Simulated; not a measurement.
# ZrNbTe3: from a guess to a relaxed structure, part 2 of 3

The task: take a trial cell of ZrNbTe3 to zero force and stress.

DFT PBE, scalar-relativistic, plane waves, PAW. Earlier steps stand in the parts before.

### Step 3. A loose first relaxation

File input.yaml:

```yaml
crystal:
  lattice:
    - [2.61842917, 1.51175078, 6.93210131]
    - [-2.61842917, 1.51175078, 6.93210131]
    - [0.0, -3.02350157, 6.93210131]
  atoms:
    - { symbol: Zr, position: [0.5, 0.5, 0.5] }
    - { symbol: Nb, position: [0.0, 0.0, 0.0] }
    - { symbol: Te, position: [0.5, 0.5, 0.0] }
    - { symbol: Te, position: [0.0, 0.5, 0.5] }
    - { symbol: Te, position: [0.5, 0.0, 0.5] }
basis:
  ecutwfc: 420
kpoints:
  mp_grid: { grid: [6, 6, 6] }
hamiltonian:
  xc: pbe
scf:
  occupations: { method: gaussian, width: 0.1 }
  lower_state_search: "off"
output:
  forces: true
  stress: true
  eigenvalues: true
relax:
  adjacent_minimum: "off"
  f_tol: 0.04
  max_steps: 70
  cell: { stress_tol: 0.4 }
```

On the command line:

```bash
$ dft run input.yaml --threads 1 --pin off --max-ram 2560MiB --backend cpu --events-out ev --progress --plain --runs-dir out
```

What it wrote:

```text
Warning: RAYON_NUM_THREADS=1 ignored (pool sized by the plan → 1); use --threads N
basis.fft_grid_basis auto: the FFT boxes are laid along the combinations [[1, 0, -1], [0, 1, -1], [0, 0, 1]] of the cell's own vectors, 5.237, 5.237 and 7.563 Å long. The dense box has 36×36×54 points. Along the cell's own vectors, as sized, it would have 54×54×54, 2.25 times as many. Of the 12 symmetry operations that the crystal satisfies within crystal.symmetry.tolerance (time reversal apart; of a slab, those that keep its plane) the dense box along the cell's own vectors carries 12, and the one as laid loses 8 of those. basis.fft_grid_basis: typed keeps the cell's own vectors: state it where this run's energies or levels are differenced outside the engine with another run's, or held beside a run that keeps those vectors.
Engine: dft, x86_64-unknown-linux-gnu
Pseudopotentials: kind: paw
Pseudopotential: Zr, paw, valence charge 12, recommended cutoff 420 eV (normal), Zr.paw
Pseudopotential: Nb, paw, valence charge 13, recommended cutoff 420 eV (normal), Nb.paw
Pseudopotential: Te, paw, valence charge 16, recommended cutoff 420 eV (normal), Te.paw
Functional definition: PBE
  parameter kappa = 0.804
  parameter beta = 0.06672455060314922
  exchange = pbe_x(kappa = kappa, mu = beta*pi^2/3)
  correlation = pbe_c(beta = beta)
Crystal: 5 atoms, lattice volume = 164.641 Å³
Basis set: ecut = 420 eV, 3251 PW (Γ), FFT grids on a1−a3, a2−a3, a3, exchange–correlation on 72×72×108 points (8 copies of the dense FFT grid, shifted against one another)
Bands: 44, of which v1, the nominal top of the filled ones, is band 37 counted from 1 (36 counted from 0)
Symmetry: 12 space group operations
Space group: R-3m (ITA 166), of the structure as read, at distance tolerance 5.5e-5 Å
k-points: 32 of 216
Non-local potential: Zr, projectors of the file, l = 0: 3, l = 1: 2, l = 2: 2, l = 3: 2
Non-local potential: Nb, projectors of the file, l = 0: 3, l = 1: 2, l = 2: 2, l = 3: 1
Non-local potential: Te, projectors of the file, l = 0: 2, l = 1: 2, l = 2: 2, l = 3: 2
PAW form: soft (Blöchl's): semilocal exchange-correlation on the pseudo side does not see the compensation charge
PAW one-centre angular grid: Zr, 590 points (default); XC on 64 Gauss nodes
PAW one-centre angular grid: Nb, 590 points (default); XC on 64 Gauss nodes
PAW one-centre angular grid: Te, 590 points (default); XC on 64 Gauss nodes
Initial density: superposition of atomic densities (neutral atoms: chi_scale 0, normalization atom), corrected by the library's trained network
Initial wavefunctions: pseudopotential atomic-orbital guess
Functional: x = pbe(κ = 0.804, μ = 0.2195149727645171), c = pbe(β = 0.06672455060314922)
SCF iter   1: F=—  HF=-29663.202727 eV  |F-HF|=—  |Δ(HF+E_count)|=         —  Δρ=1.16e-2  dr2=3.24e-1  ethr=1.77e-3  ⟨swp⟩=6.9  Hψ=5698  notcnv=0
preconditioner: auto → LDOS  [metal: Δε(μ)=0.026 eV  Ē_g=5.772 eV  σ=0.100 eV  W_gap=0.15  n_scr=28 (ndim 8)  ℏωp=14.4 eV  f_vac=0.093  D(μ)=6.56/eV (n_scr^D=52)  β→1.0]
SCF iter   2: F=—  HF=-29663.184475 eV  |F-HF|=—  |Δ(HF+E_count)|=   1.83e-2  Δρ=7.04e-3  dr2=1.29e-1  ethr=4.44e-4  ⟨swp⟩=2.1  Hψ=2571  notcnv=0  defer=29
SCF iter   3: F=—  HF=-29663.170367 eV  |F-HF|=—  |Δ(HF+E_count)|=   1.41e-2  Δρ=1.86e-3  dr2=9.00e-3  ethr=1.77e-4  ⟨swp⟩=2.0  Hψ=1614  notcnv=0  defer=29
SCF iter   4: F=—  HF=-29663.170005 eV  |F-HF|=—  |Δ(HF+E_count)|=   3.62e-4  Δρ=7.18e-4  dr2=9.56e-4  ethr=1.23e-5  ⟨swp⟩=2.0  Hψ=2433  notcnv=0  defer=29
SCF iter   5: F=—  HF=-29663.169899 eV  |F-HF|=—  |Δ(HF+E_count)|=   1.06e-4  Δρ=1.83e-4  dr2=1.57e-4  ethr=1.31e-6  ⟨swp⟩=2.0  Hψ=1544  notcnv=0  defer=29
SCF iter   6: F=—  HF=-29663.169908 eV  |F-HF|=—  |Δ(HF+E_count)|=   9.65e-6  Δρ=8.37e-5  dr2=1.30e-5  ethr=2.15e-7  ⟨swp⟩=1.7  Hψ=1407  notcnv=0  defer=29
SCF iter   7: F=—  HF=-29663.169903 eV  |F-HF|=—  |Δ(HF+E_count)|=   5.91e-6  Δρ=1.31e-5  dr2=5.66e-7  ethr=1.78e-8  ⟨swp⟩=2.0  Hψ=2492  notcnv=0  defer=28
SCF iter   8: F=-29663.169903 eV  HF=-29663.169903 eV  |F-HF|=4.10e-8  |Δ(HF+E_count)|=   6.42e-8  Δρ=4.63e-6  dr2=6.56e-8  ethr=1.37e-10  ⟨swp⟩=10.0  Hψ=6407  notcnv=0
SCF 1 converged in 8 iterations: F = -29663.169903 eV  dr2 = 6.56e-8
relax step   1: F+E_penalty+E_count = -29663.16990261 eV  Δ(F+E_penalty+E_count) = +0.000e0 eV  max|allowed force component| = 3.955e-29 eV/Å  Δτ_max = 0.0000 Å  P = +24.346 GPa  Ω = 164.641 Å³  (8 SCF iters, dr2 threshold 1.00e-7 eV, accepted)
Crystal: 5 atoms, lattice volume = 178.612 Å³
Basis set: ecut = 420 eV, 3497 PW (Γ), FFT grids on a1−a3, a2−a3, a3, exchange–correlation on 72×72×108 points (8 copies of the dense FFT grid, shifted against one another)
Initial density: handed on by an earlier stage of this run
Initial wavefunctions: those handed on with the density
iter 1 solved again at ethr=1.08e-3 eV; its pass at ethr=3.10e-3 eV (dr2=7.91e-1 eV) is discarded
SCF iter   1: F=—  HF=-29666.525915 eV  |F-HF|=—  |Δ(HF+E_count)|=         —  Δρ=1.10e-2  dr2=7.88e-1  ethr=1.08e-3  ⟨swp⟩=1.0  Hψ=7691  notcnv=0
preconditioner: auto → LDOS  [metal: Δε(μ)=0.013 eV  Ē_g=5.511 eV  σ=0.100 eV  W_gap=0.08  n_scr=34 (ndim 8)  ℏωp=13.9 eV  f_vac=0.101  D(μ)=7.69/eV (n_scr^D=72)  β→1.0]
SCF iter   2: F=—  HF=-29666.486724 eV  |F-HF|=—  |Δ(HF+E_count)|=   3.92e-2  Δρ=1.06e-2  dr2=7.66e-1  ethr=1.08e-3  ⟨swp⟩=3.0  Hψ=2055  notcnv=0
SCF iter   3: F=—  HF=-29666.446219 eV  |F-HF|=—  |Δ(HF+E_count)|=   4.05e-2  Δρ=1.16e-3  dr2=4.65e-3  ethr=1.05e-3  ⟨swp⟩=2.1  Hψ=1773  notcnv=0  defer=5
SCF iter   4: F=—  HF=-29666.446435 eV  |F-HF|=—  |Δ(HF+E_count)|=   2.16e-4  Δρ=5.38e-4  dr2=1.19e-3  ethr=6.37e-6  ⟨swp⟩=2.0  Hψ=1835  notcnv=0  defer=4
SCF iter   5: F=—  HF=-29666.446377 eV  |F-HF|=—  |Δ(HF+E_count)|=   5.80e-5  Δρ=2.59e-4  dr2=2.18e-4  ethr=1.63e-6  ⟨swp⟩=2.0  Hψ=1854  notcnv=0  defer=4
SCF iter   6: F=—  HF=-29666.446368 eV  |F-HF|=—  |Δ(HF+E_count)|=   9.26e-6  Δρ=1.03e-4  dr2=5.79e-5  ethr=2.99e-7  ⟨swp⟩=1.3  Hψ=1473  notcnv=0  defer=4
SCF iter   7: F=—  HF=-29666.446367 eV  |F-HF|=—  |Δ(HF+E_count)|=   4.93e-7  Δρ=1.93e-5  dr2=8.90e-7  ethr=7.93e-8  ⟨swp⟩=1.2  Hψ=1404  notcnv=0  defer=4
SCF iter   8: F=-29666.446367 eV  HF=-29666.446367 eV  |F-HF|=5.14e-8  |Δ(HF+E_count)|=   2.18e-7  Δρ=5.22e-6  dr2=9.34e-8  ethr=6.85e-10  ⟨swp⟩=8.1  Hψ=5577  notcnv=0
SCF 2 converged in 8 iterations: F = -29666.446367 eV  dr2 = 9.34e-8
relax step   2: F+E_penalty+E_count = -29666.44636742 eV  Δ(F+E_penalty+E_count) = -3.276e0 eV  max|allowed force component| = 5.049e-29 eV/Å  Δτ_max = 0.0000 Å  P = +10.620 GPa  Ω = 178.612 Å³  energy of the carried Pulay correction = -2.545e-3 eV  (8 SCF iters, dr2 threshold 5.00e-7 eV, accepted)
Crystal: 5 atoms, lattice volume = 182.852 Å³
Basis set: ecut = 420 eV, 3585 PW (Γ), FFT grids on a1−a3, a2−a3, a3, exchange–correlation on 72×72×108 points (8 copies of the dense FFT grid, shifted against one another)
iter 1 solved again at ethr=8.39e-4 eV; its pass at ethr=3.10e-3 eV (dr2=6.12e-1 eV) is discarded
SCF iter   1: F=—  HF=-29668.398691 eV  |F-HF|=—  |Δ(HF+E_count)|=         —  Δρ=9.06e-3  dr2=6.10e-1  ethr=8.39e-4  ⟨swp⟩=1.0  Hψ=7895  notcnv=0
preconditioner: auto → LDOS  [metal: Δε(μ)=0.006 eV  Ē_g=5.841 eV  σ=0.100 eV  W_gap=0.04  n_scr=34 (ndim 8)  ℏωp=14.2 eV  f_vac=0.117  D(μ)=9.38/eV (n_scr^D=96)  β→1.0]
SCF iter   2: F=—  HF=-29668.369943 eV  |F-HF|=—  |Δ(HF+E_count)|=   2.87e-2  Δρ=6.01e-3  dr2=1.80e-1  ethr=8.36e-4  ⟨swp⟩=2.2  Hψ=1830  notcnv=0
SCF iter   3: F=—  HF=-29668.360953 eV  |F-HF|=—  |Δ(HF+E_count)|=   8.99e-3  Δρ=1.17e-3  dr2=4.48e-3  ethr=2.47e-4  ⟨swp⟩=1.7  Hψ=1506  notcnv=0
SCF iter   4: F=—  HF=-29668.360576 eV  |F-HF|=—  |Δ(HF+E_count)|=   3.77e-4  Δρ=4.09e-4  dr2=3.53e-4  ethr=6.14e-6  ⟨swp⟩=1.9  Hψ=1606  notcnv=0
SCF iter   5: F=—  HF=-29668.360619 eV  |F-HF|=—  |Δ(HF+E_count)|=   4.26e-5  Δρ=2.06e-4  dr2=1.33e-4  ethr=4.84e-7  ⟨swp⟩=2.0  Hψ=2549  notcnv=0
SCF iter   6: F=—  HF=-29668.360610 eV  |F-HF|=—  |Δ(HF+E_count)|=   9.26e-6  Δρ=6.23e-5  dr2=2.08e-5  ethr=1.82e-7  ⟨swp⟩=1.3  Hψ=1411  notcnv=0
SCF iter   7: F=-29668.360611 eV  HF=-29668.360611 eV  |F-HF|=2.34e-7  |Δ(HF+E_count)|=   1.57e-6  Δρ=1.43e-5  dr2=5.00e-7  ethr=6.85e-10  ⟨swp⟩=6.0  Hψ=6284  notcnv=0
SCF 3 converged in 7 iterations: F = -29668.360611 eV  dr2 = 5.00e-7
relax step   3: F+E_penalty+E_count = -29668.36061093 eV  Δ(F+E_penalty+E_count) = -1.914e0 eV  max|allowed force component| = 5.638e-29 eV/Å  Δτ_max = 0.0000 Å  P = +3.757 GPa  Ω = 182.852 Å³  energy of the carried Pulay correction = -3.564e-3 eV  (7 SCF iters, dr2 threshold 5.00e-7 eV, accepted)
[... from here on, the SCF cycles and remarks between the steps are left out ...]
relax step   4: F+E_penalty+E_count = -29669.45087504 eV  Δ(F+E_penalty+E_count) = -1.090e0 eV  max|allowed force component| = 5.722e-29 eV/Å  Δτ_max = 0.0000 Å  P = +0.975 GPa  Ω = 180.648 Å³  energy of the carried Pulay correction = -3.528e-3 eV  (7 SCF iters, dr2 threshold 5.00e-7 eV, accepted)
relax step   5: F+E_penalty+E_count = -29670.34587380 eV  Δ(F+E_penalty+E_count) = -8.950e-1 eV  max|allowed force component| = 4.376e-29 eV/Å  Δτ_max = 0.0000 Å  P = -0.489 GPa  Ω = 175.659 Å³  energy of the carried Pulay correction = -3.013e-3 eV  (7 SCF iters, dr2 threshold 5.00e-7 eV, accepted)
relax step   6: F+E_penalty+E_count = -29671.12418986 eV  Δ(F+E_penalty+E_count) = -7.783e-1 eV  max|allowed force component| = 2.440e-29 eV/Å  Δτ_max = 0.0000 Å  P = -1.060 GPa  Ω = 169.121 Å³  energy of the carried Pulay correction = -2.176e-3 eV  (7 SCF iters, dr2 threshold 5.00e-7 eV, accepted)
relax step   7: F+E_penalty+E_count = -29671.81872560 eV  Δ(F+E_penalty+E_count) = -6.945e-1 eV  max|allowed force component| = 2.987e-29 eV/Å  Δτ_max = 0.0000 Å  P = -0.697 GPa  Ω = 161.033 Å³  energy of the carried Pulay correction = -9.954e-4 eV  (7 SCF iters, dr2 threshold 5.00e-7 eV, accepted)
relax step   8: F+E_penalty+E_count = -29672.34474282 eV  Δ(F+E_penalty+E_count) = -5.260e-1 eV  max|allowed force component| = 6.058e-29 eV/Å  Δτ_max = 0.0000 Å  P = -0.030 GPa  Ω = 154.128 Å³  energy of the carried Pulay correction = +4.392e-5 eV  (7 SCF iters, dr2 threshold 5.00e-7 eV, accepted)
relax step   9: F+E_penalty+E_count = -29672.60606704 eV  Δ(F+E_penalty+E_count) = -2.613e-1 eV  max|allowed force component| = 3.702e-29 eV/Å  Δτ_max = 0.0000 Å  P = +0.184 GPa  Ω = 150.406 Å³  energy of the carried Pulay correction = +4.689e-4 eV  (8 SCF iters, dr2 threshold 5.00e-7 eV, accepted)
relax step  10: F+E_penalty+E_count = -29672.61050175 eV  Δ(F+E_penalty+E_count) = -4.435e-3 eV  max|allowed force component| = 4.965e-29 eV/Å  Δτ_max = 0.0000 Å  P = +0.187 GPa  Ω = 150.085 Å³  energy of the carried Pulay correction = +4.853e-4 eV  (7 SCF iters, dr2 threshold 5.00e-7 eV, accepted)
relax step  11: F+E_penalty+E_count = -29672.68982929 eV  Δ(F+E_penalty+E_count) = -7.933e-2 eV  max|allowed force component| = 2.335e-29 eV/Å  Δτ_max = 0.0000 Å  P = +1.123 GPa  Ω = 150.085 Å³  stress off target by 1.59e0 GPa  SCF on the basis re-selected at this cell (its energy is not comparable with the rows above)  (7 SCF iters)
relax step  12: F+E_penalty+E_count = -29672.70960806 eV  Δ(F+E_penalty+E_count) = -1.978e-2 eV  max|allowed force component| = 1.207e-28 eV/Å  Δτ_max = 0.0000 Å  P = -0.163 GPa  Ω = 153.420 Å³  energy of the carried Pulay correction = -5.060e-4 eV  (7 SCF iters, dr2 threshold 5.00e-7 eV, accepted)
relax step  13: F+E_penalty+E_count = -29672.71226220 eV  Δ(F+E_penalty+E_count) = -2.654e-3 eV  max|allowed force component| = 4.123e-29 eV/Å  Δτ_max = 0.0000 Å  P = +0.039 GPa  Ω = 152.976 Å³  energy of the carried Pulay correction = -4.430e-4 eV  (6 SCF iters, dr2 threshold 5.00e-7 eV, accepted)
iter 1 solved again at ethr=1.90e-6 eV; its pass at ethr=3.10e-3 eV (dr2=1.39e-3 eV) is discarded
SCF iter   1: F=—  HF=-29672.711930 eV  |F-HF|=—  |Δ(HF+E_count)|=         —  Δρ=1.93e-4  dr2=1.50e-6  ethr=1.90e-6  ⟨swp⟩=3.1  Hψ=8656  notcnv=0
eigensolver tolerance schedule: the retry pair's looser diagonalisation over-reported the residual by 925.94 of it (diagonalisation noise at 1.32 of the residual, at the tolerance the schedule requests for it); recorded, not acted on — ethr = c·dr2/N_el stays at c = 1.0e-1
preconditioner: auto → LDOS  [metal: Δε(μ)=0.007 eV  Ē_g=5.982 eV  σ=0.100 eV  W_gap=0.04  n_scr=32 (ndim 8)  ℏωp=15.6 eV  f_vac=0.025  D(μ)=12.74/eV (n_scr^D=154)  β→1.0]
SCF iter   2: F=—  HF=-29672.712701 eV  |F-HF|=—  |Δ(HF+E_count)|=   7.71e-4  Δρ=1.74e-5  dr2=7.77e-7  ethr=2.05e-9  ⟨swp⟩=2.8  Hψ=2732  notcnv=0
SCF iter   3: F=—  HF=-29672.712701 eV  |F-HF|=—  |Δ(HF+E_count)|=   1.53e-7  Δρ=1.70e-5  dr2=3.72e-7  ethr=1.06e-9  ⟨swp⟩=2.1  Hψ=2560  notcnv=0
SCF iter   4: F=—  HF=-29672.712701 eV  |F-HF|=—  |Δ(HF+E_count)|=   3.79e-8  Δρ=2.82e-6  dr2=1.97e-8  ethr=5.09e-10  ⟨swp⟩=1.2  Hψ=1416  notcnv=0
SCF iter   5: F=—  HF=-29672.712701 eV  |F-HF|=—  |Δ(HF+E_count)|=   2.23e-8  Δρ=2.14e-6  dr2=1.34e-8  ethr=2.69e-11  ⟨swp⟩=2.0  Hψ=2513  notcnv=0
SCF iter   6: F=-29672.712701 eV  HF=-29672.712701 eV  |F-HF|=7.13e-10  |Δ(HF+E_count)|=   2.64e-8  Δρ=6.75e-7  dr2=2.02e-9  ethr=4.38e-12  ⟨swp⟩=4.4  Hψ=5025  notcnv=0
SCF 14 converged in 6 iterations: F = -29672.712701 eV  dr2 = 2.02e-9
relax step  14: F+E_penalty+E_count = -29672.71270099 eV  Δ(F+E_penalty+E_count) = -4.388e-4 eV  max|allowed force component| = 3.660e-29 eV/Å  Δτ_max = 0.0000 Å  P = +0.037 GPa  Ω = 152.976 Å³  stress off target by 5.22e-2 GPa  SCF on the basis re-selected at this cell (its energy is not comparable with the rows above)  (6 SCF iters)
basis re-selected at this cell: Δ(F+E_penalty+E_count) = -4.388e-4 eV, ΔP = -0.001 GPa vs the last step (what re-selecting the basis moved, of the pressure what is left beyond the Pulay correction that the steps carried, after the strain that the cell walked since its last selection, with what the two solves' SCF thresholds leave and, on support functions, any second-order correction that the steps lacked; it is no measure of the basis error at this ecutwfc). This SCF's stress stands 5.22e-2 GPa from its target on what of the cell is left free (relax.cell.stress_tol is 4.00e-1 GPa) and its largest allowed force component is 3.66e-29 eV/Å (relax.f_tol is 4.00e-2 eV/Å): within both
SCF converged after 6 iterations
Free energy (F): -29672.712701 eV
Harris-Foulkes:  -29672.712701 eV  (|F-HF|=7.13e-10)
Internal energy: -29672.648995 eV  (E = F + TS)
E sigma→0 (E₀):  -29672.680848 eV
Entropy (-TS):   -0.063706 eV (-12.741 meV/atom)
Fermi energy:    10.467118 eV
--- Per-component energies (eV) ---
  E_band       = -1067.534704
  E_kinetic    = 1266.291475
  E_local      = -6107.142850  (includes V_loc(G=0)·N_el)
  E_nonlocal   = -725.831053
  E_hartree    = 3270.112945
  E_xc         = -706.239468
  E_vxc        = -711.411244  (∫ρ·V_xc dr)
  E_paw        = -20016.393590  (= ΣΔE_a)
  E_vpaw       = -1329.666024  (= ΣTr[D̂ρ^β])
  E_aug_tail   = -0.000467  (compensation charges beyond the density's cutoff)
  E_ewald      = -6653.445987
  E_smearing   = -0.063706  (= −TS)
  E_closure    = 0.000000  (closes the sum)
  Σ components = -29672.712701   (vs F -29672.712701, Δ=0.00e0)
--- Forces (eV/Å), atoms counted from 1 ---
  atom   1  Zr    -0.00000000     0.00000000     0.00000000
  atom   2  Nb     0.00000000     0.00000000    -0.00000000
  atom   3  Te     0.00000000    -0.00000000     0.00000000
  atom   4  Te    -0.00000000     0.00000000     0.00000000
  atom   5  Te     0.00000000     0.00000000     0.00000000
  max |Σ_I F_I| component: 6.94e-29 eV/Å
--- Stress (GPa, compression-positive) ---
        0.052239      -0.000000      -0.000000
       -0.000000       0.052239       0.000000
       -0.000000       0.000000       0.006819
  P = ⅓ Tr σ = 0.0371 GPa (0.371 kbar)
--- Band table (eV; the first three rows and the last of 32) ---
  k-point 0: bands = ["-45.1301", "-39.2191", "-27.2823", "-27.2724", "-27.2724", "-27.2307", "-27.2307", "-27.2067", "-27.2050", "-27.1885", "-27.1885", "-27.1362", "-27.1281", "-27.1281", "-27.1189", "-27.1159", "-27.1159", "-21.2229", "-21.2229", "-21.1190", "-17.4219", "-17.2804", "-17.2804", "-3.3635", "-0.7050", "-0.7050", "3.9265", "5.5175", "5.5175", "7.1149", "8.1404", "8.1404", "8.7672", "9.2804", "9.2804", "10.2136", "10.2673", "10.2673", "10.8680", "11.5270", "11.5270", "12.0251", "12.0251", "12.0331"]
  k-point 1: bands = ["-45.1301", "-39.2190", "-27.2798", "-27.2715", "-27.2682", "-27.2337", "-27.2311", "-27.2085", "-27.2059", "-27.1901", "-27.1884", "-27.1354", "-27.1282", "-27.1277", "-27.1195", "-27.1176", "-27.1162", "-21.2227", "-21.2225", "-21.1190", "-17.4209", "-17.2802", "-17.2797", "-3.2409", "-0.9136", "-0.7101", "4.2260", "5.3299", "5.6815", "6.9853", "7.7245", "7.9359", "9.0351", "9.1106", "9.4590", "9.8662", "10.3250", "10.4980", "10.7069", "11.2852", "11.4458", "11.6320", "12.0037", "12.2508"]
  k-point 2: bands = ["-45.1300", "-39.2188", "-27.2760", "-27.2659", "-27.2570", "-27.2420", "-27.2334", "-27.2169", "-27.2035", "-27.1942", "-27.1882", "-27.1331", "-27.1284", "-27.1265", "-27.1220", "-27.1212", "-27.1168", "-21.2224", "-21.2218", "-21.1190", "-17.4189", "-17.2799", "-17.2783", "-2.9198", "-1.3839", "-0.7204", "4.6038", "5.4064", "6.1593", "6.7840", "7.2115", "7.6545", "8.0438", "8.6670", "9.5308", "10.3206", "10.4612", "10.4791", "10.8777", "11.0991", "11.2675", "11.7609", "11.9117", "12.2997"]
  k-point 31: bands = ["-45.1301", "-39.2179", "-27.2830", "-27.2724", "-27.2724", "-27.2307", "-27.2307", "-27.2147", "-27.2050", "-27.1898", "-27.1898", "-27.1375", "-27.1279", "-27.1279", "-27.1191", "-27.1168", "-27.1168", "-21.2229", "-21.2229", "-21.1192", "-17.4102", "-17.2746", "-17.2746", "-2.9047", "-0.5061", "-0.5061", "2.9942", "5.0325", "5.0325", "5.0739", "6.8200", "6.8200", "10.2557", "10.2757", "10.2757", "10.5011", "10.5011", "10.7212", "11.0825", "11.6209", "11.7053", "11.7053", "11.8527", "11.8527"]
--- Relaxed structure (12 steps of the walk, 12 accepted, 2 SCFs on fresh bases) ---
  F+E_penalty+E_count = -29672.71270099 eV   max|allowed force component| = 3.660e-29 eV/Å   (the final SCF, on the basis selected at the relaxed cell)
  cell:  # Å, volume = 152.9764 Å³
    - [3.189514126887266, 1.8414668386987942, 4.340949019649659]
    - [-3.189514126887266, 1.8414668386987942, 4.340949019649659]
    - [6.628927389522323e-34, -3.682933680528636, 4.340949018321442]
  atoms:
    - { symbol: Zr, position: [0.5, 0.5, 0.49999999999999994] }
    - { symbol: Nb, position: [1.2830171330062616e-34, 1.0286467720714384e-34, 1.516127488485696e-34] }
    - { symbol: Te, position: [0.5, 0.5, -5.551115123125783e-17] }
    - { symbol: Te, position: [-5.551115123125783e-17, 0.49999999999999994, 0.5] }
    - { symbol: Te, position: [0.49999999999999994, -5.551115123125783e-17, 0.5] }
```

Run time: 67 s. Hardware: 1 thread of AMD EPYC 9R45 (Zen 5), shared host; peak memory 0.62 GiB.

Relaxation path:

| step | E - E(step 1) (eV/cell) | largest force component (eV/Å) | pressure (GPa) | volume (Å³) |
| --- | --- | --- | --- | --- |
| 1 | 0.0000 | 0.0000 | 24.35 | 164.64 |
| 2 | -3.2765 | 0.0000 | 10.62 | 178.61 |
| 3 | -5.1907 | 0.0000 | 3.76 | 182.85 |
| 4 | -6.2810 | 0.0000 | 0.97 | 180.65 |
| 5 | -7.1760 | 0.0000 | -0.49 | 175.66 |
| 6 | -7.9543 | 0.0000 | -1.06 | 169.12 |
| 7 | -8.6488 | 0.0000 | -0.70 | 161.03 |
| 8 | -9.1748 | 0.0000 | -0.03 | 154.13 |
| 9 | -9.4362 | 0.0000 | 0.18 | 150.41 |
| 10 | -9.4406 | 0.0000 | 0.19 | 150.08 |
| 11 | -9.5199 | 0.0000 | 1.12 | 150.08 |
| 12 | -9.5397 | 0.0000 | -0.16 | 153.42 |
| 13 | -9.5424 | 0.0000 | 0.04 | 152.98 |
| 14 | -9.5428 | 0.0000 | 0.04 | 152.98 |

Step 1 is the start. Steps 11, 14 each repeat the geometry before them on a plane-wave basis chosen anew, so the energy can jump there without any move.

Lengths and angles in the start's conventional setting:

|  | before | after | change |
| --- | --- | --- | --- |
| a (Å) | 5.237 | 6.379 | +21.8 % |
| b (Å) | 5.237 | 6.379 | +21.8 % |
| c (Å) | 20.796 | 13.023 | -37.4 % |
| volume (Å³/atom) | 32.93 | 30.60 | -7.1 % |
| shortest distance (Å) | 2.618 | 2.846 | +8.7 % |
| space group (0.01 Å) | R-3m | R-3m | same |

Forces and stress were held to the start's 12 operations: a distortion of lower symmetry was not tested.

(Part 2 of 3 ends here.)
